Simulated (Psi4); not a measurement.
# UB2PLYP/def2-TZVP (core potential, density fitting for correlation) run of GeH2I (SMILES [GeH2][I])

Aim: the energy change on altering one bond length of GeH2I at UB2PLYP/def2-TZVP (core potential, density fitting for correlation), from 2 runs. 

The calculation is run with Psi4 1.11.

3 further runs of the same task are left out: 3 set aside as unsound or not needed.

## Step 1: The molecule

GeH2I has 4 atoms, charge 0, and is taken as a doublet. SMILES: `[GeH2][I]`. Geometry: relaxed at PBE0-D4/def2-TZVP.

Bond lengths: Ge1–I2 2.509 Å, Ge1–H3 1.546 Å, Ge1–H4 1.546 Å. Angles: I2–Ge1–H3 107.7°, I2–Ge1–H4 107.7°, H3–Ge1–H4 111.0°.

## Step 2: A single-point energy at UB2PLYP/def2-TZVP (core potential, density fitting for correlation)

Input file geh2i.xyz:

```xyz
4
GeH2I
Ge    -0.030800    -0.331300    -0.438800
I      1.489500    -0.164100     1.550100
H     -1.466600    -0.566900     0.084900
H      0.063500     1.001900    -1.216500
```

Input file run.py:

```python
import psi4

psi4.set_memory(1600000000)
psi4.set_num_threads(1)
psi4.set_output_file('psi4.out', False)

with open('geh2i.xyz') as f:
    atoms = ''.join(f.readlines()[2:])
geom = psi4.geometry('0 2\n' + atoms + 'symmetry c1\nno_reorient\nno_com')

psi4.set_options({
    'basis': 'def2-TZVP',
    'reference': 'uks',
    'puream': True,
    'e_convergence': 1e-09,
    'd_convergence': 1e-08,
    'scf_type': 'pk',
    'dft_radial_points': 99,
    'dft_spherical_points': 590,
    'num_frozen_docc': 13,
    'maxiter': 200,
})

result, w = psi4.energy('b2plyp', return_wfn=True)
print(f'total energy {result:.8f} hartree = {result * 27.211386:.5f} eV')
```

Command:

```console
$ python run.py
```

psi4.out:

```text
[...]
    !!!  WARNING: ECP capability is in beta. Please check occupations closely.  !!!
[...]
  Running in c1 symmetry.
[...]
  Nuclear repulsion =  198.800056271228357
[...]
  Multiplicity = 2
[...]
  Nalpha       = 30
  Nbeta        = 29
[...]
    Number of basis functions: 110
[...]
   @UKS iter   1: -2373.48088888573784   -4.51292e+00   2.74606e-02 ADIIS/DIIS
[...]
   @UKS iter  15: -2375.13536494347045   -2.27374e-12   5.96984e-09 DIIS
[...]
   @S^2 Observed:                7.541966175E-01
[...]
    Orbital Energies [Eh]
    ---------------------
    Alpha Occupied:
       1A   -401.490525     2A    -50.792430     3A    -45.133717
       4A    -45.132046     5A    -45.130911     6A     -7.213004
       7A     -6.650685     8A     -5.164618     9A     -5.157656
      10A     -5.156430    11A     -4.743379    12A     -4.739459
      13A     -4.736349    14A     -2.066828    15A     -2.064340
      16A     -2.063326    17A     -2.056743    18A     -2.056711
      19A     -1.419227    20A     -1.418049    21A     -1.415173
      22A     -1.414829    23A     -1.412424    24A     -0.789182
      25A     -0.623649    26A     -0.431530    27A     -0.390866
      28A     -0.338604    29A     -0.315967    30A     -0.270311
    Alpha Virtual:
[...]
  @UKS Final Energy: -2375.13536494347045
   => Energetics <=
    Nuclear Repulsion Energy =            198.8000562712283568
    One-Electron Energy =               -3810.4087269630240371
    Two-Electron Energy =                1285.1074880993010083
    DFT Exchange-Correlation Energy =     -48.6341823509754505
    Empirical Dispersion Energy =           0.0000000000000000
    VV10 Nonlocal Energy =                  0.0000000000000000
    Total Energy =                      -2375.1353649434704494
[...]
 Multipole Moments:
 ------------------------------------------------------------------------------------
     Multipole            Electronic (a.u.)      Nuclear  (a.u.)        Total (a.u.)
 ------------------------------------------------------------------------------------
 L = 1.  Multiply by 2.5417464519 to convert [e a0] to [Debye]
 Dipole X            :        -66.1889736           65.8546878           -0.3342858
 Dipole Y            :         26.9153665          -26.9646911           -0.0493245
 Dipole Z            :        -45.0109245           44.5584192           -0.4525053
 Magnitude           :                                                    0.5647486
[...]
```

Standard output:

```text
total energy -2375.36588681 hartree = -64636.99804 eV
```

Run time: 22 s. Hardware: 1 thread of AMD EPYC 7R43 (Zen 3), shared host; peak memory 0.56 GiB.

## Step 3: The distorted shape

Input file calc.py:

```python
import psi4

psi4.set_memory('1600 MB')
psi4.set_num_threads(1)
psi4.set_output_file('psi4.out', False)

molecule = psi4.geometry("""
0 2
Ge    -0.258827    -0.356378    -0.737112
I      1.489500    -0.164100     1.550100
H     -1.694627    -0.591978    -0.213412
H     -0.164527     0.976822    -1.514812
symmetry c1
""")

psi4.set_options({
    'basis': 'def2-TZVP',
    'reference': 'uks',
    'puream': True,
    'e_convergence': 1e-09,
    'd_convergence': 1e-08,
    'scf_type': 'pk',
    'dft_radial_points': 99,
    'dft_spherical_points': 590,
    'num_frozen_docc': 13,
    'maxiter': 200,
})

result = psi4.energy('B2PLYP')
print(f'B2PLYP energy: {result:.10f} Eh')
for k, v in sorted(psi4.core.scalar_variables().items()):
    print(f'{k:45s} {v:18.10f}')
```

Command:

```console
$ python calc.py
```

psi4.out:

```text
[...]
    !!!  WARNING: ECP capability is in beta. Please check occupations closely.  !!!
[...]
  Running in c1 symmetry.
[...]
  Nuclear repulsion =  176.052228554951256
[...]
  Multiplicity = 2
[...]
  Nalpha       = 30
  Nbeta        = 29
[...]
    Number of basis functions: 110
[...]
   @UKS iter   1: -2373.50244770866129   -4.82040e+00   2.73066e-02 ADIIS/DIIS
[...]
   @UKS iter  17: -2375.11970957910398   -5.45697e-11   9.68247e-09 DIIS
[...]
   @S^2 Observed:                7.570401289E-01
[...]
    Orbital Energies [Eh]
    ---------------------
    Alpha Occupied:
       1A   -401.511238     2A    -50.812227     3A    -45.153585
       4A    -45.151959     5A    -45.150544     6A     -7.199607
       7A     -6.669567     8A     -5.152011     9A     -5.143420
      10A     -5.142646    11A     -4.762414    12A     -4.757915
      13A     -4.754595    14A     -2.053196    15A     -2.050686
      16A     -2.050040    17A     -2.042260    18A     -2.042248
      19A     -1.438074    20A     -1.436560    21A     -1.433778
      22A     -1.432825    23A     -1.430088    24A     -0.756956
      25A     -0.638829    26A     -0.442202    27A     -0.368454
      28A     -0.315495    29A     -0.302585    30A     -0.285931
    Alpha Virtual:
[...]
  @UKS Final Energy: -2375.11970957910398
   => Energetics <=
    Nuclear Repulsion Energy =            176.0522285549512560
    One-Electron Energy =               -3764.7399946432387878
    Two-Electron Energy =                1262.1738907564681540
    DFT Exchange-Correlation Energy =     -48.6058342472845553
    Empirical Dispersion Energy =           0.0000000000000000
    VV10 Nonlocal Energy =                  0.0000000000000000
    Total Energy =                      -2375.1197095791039828
[...]
 Multipole Moments:
 ------------------------------------------------------------------------------------
     Multipole            Electronic (a.u.)      Nuclear  (a.u.)        Total (a.u.)
 ------------------------------------------------------------------------------------
 L = 1.  Multiply by 2.5417464519 to convert [e a0] to [Debye]
 Dipole X            :         40.4320903          -41.1488963           -0.7168060
 Dipole Y            :          2.7813269           -2.8622766           -0.0809497
 Dipole Z            :         50.8868688          -51.8272094           -0.9403406
 Magnitude           :                                                    1.1851600
[...]
```

Standard output:

```text
B2PLYP energy: -2375.3491825927 Eh
B2PLYP DOUBLE-HYBRID CORRECTION ENERGY             -0.2294730136
B2PLYP TOTAL ENERGY                             -2375.3491825927
CURRENT ENERGY                                  -2375.3491825927
CURRENT REFERENCE ENERGY                        -2375.1197095791
DD SOLVATION ENERGY                                 0.0000000000
DFT FUNCTIONAL TOTAL ENERGY                     -2375.1197095791
DFT TOTAL ENERGY                                -2375.3491825927
DFT VV10 ENERGY                                     0.0000000000
DFT XC ENERGY                                     -48.6058342473
DOUBLE-HYBRID CORRECTION ENERGY                    -0.2294730136
GRID ELECTRONS ALPHA                               29.9999998548
GRID ELECTRONS BETA                                28.9999998640
GRID ELECTRONS TOTAL                               58.9999997188
NUCLEAR REPULSION ENERGY                          176.0522285550
ONE-ELECTRON ENERGY                             -3764.7399946432
PCM POLARIZATION ENERGY                             0.0000000000
PE ENERGY                                           0.0000000000
SCF ITERATION ENERGY                            -2375.1197095791
SCF ITERATIONS                                     17.0000000000
SCF TOTAL ENERGY                                -2375.1197095791
TWO-ELECTRON ENERGY                              1262.1738907565
XC GRID RADIAL POINTS                              99.0000000000
XC GRID SPHERICAL POINTS                          590.0000000000
XC GRID TOTAL POINTS                           218347.0000000000
```

Wall time 24 s (1 thread of AMD EPYC 7R43 (Zen 3), shared host); peak memory 0.56 GiB.

## Step 4: Outcome

At UB2PLYP/def2-TZVP (core potential, density fitting for correlation), 13 core orbitals frozen:

| quantity | value |
| --- | --- |
| first shape: total energy | -2375.36589 Eh |
| first shape: HOMO energy (SCF part's orbitals) (highest over α and β) | -7.36 eV |
| first shape: LUMO energy (SCF part's orbitals) (lowest over α and β) | -2.19 eV |
| first shape: ⟨S²⟩ | 0.754 |
| distorted shape: total energy | -2375.34918 Eh |
| distorted shape: HOMO energy (SCF part's orbitals) (highest over α and β) | -7.78 eV |
| distorted shape: LUMO energy (SCF part's orbitals) (lowest over α and β) | -2.80 eV |
| distorted shape: ⟨S²⟩ | 0.757 |
| energy change with the Ge1–I2 bond stretched from 2.509 to 2.885 Å | 0.455 eV |

In words: With the Ge1–I2 bond stretched from 2.509 to 2.885 Å the energy rises by 0.45 eV (10.5 kcal/mol). The first shape isn't relaxed at this level, so the change isn't measured from a minimum.
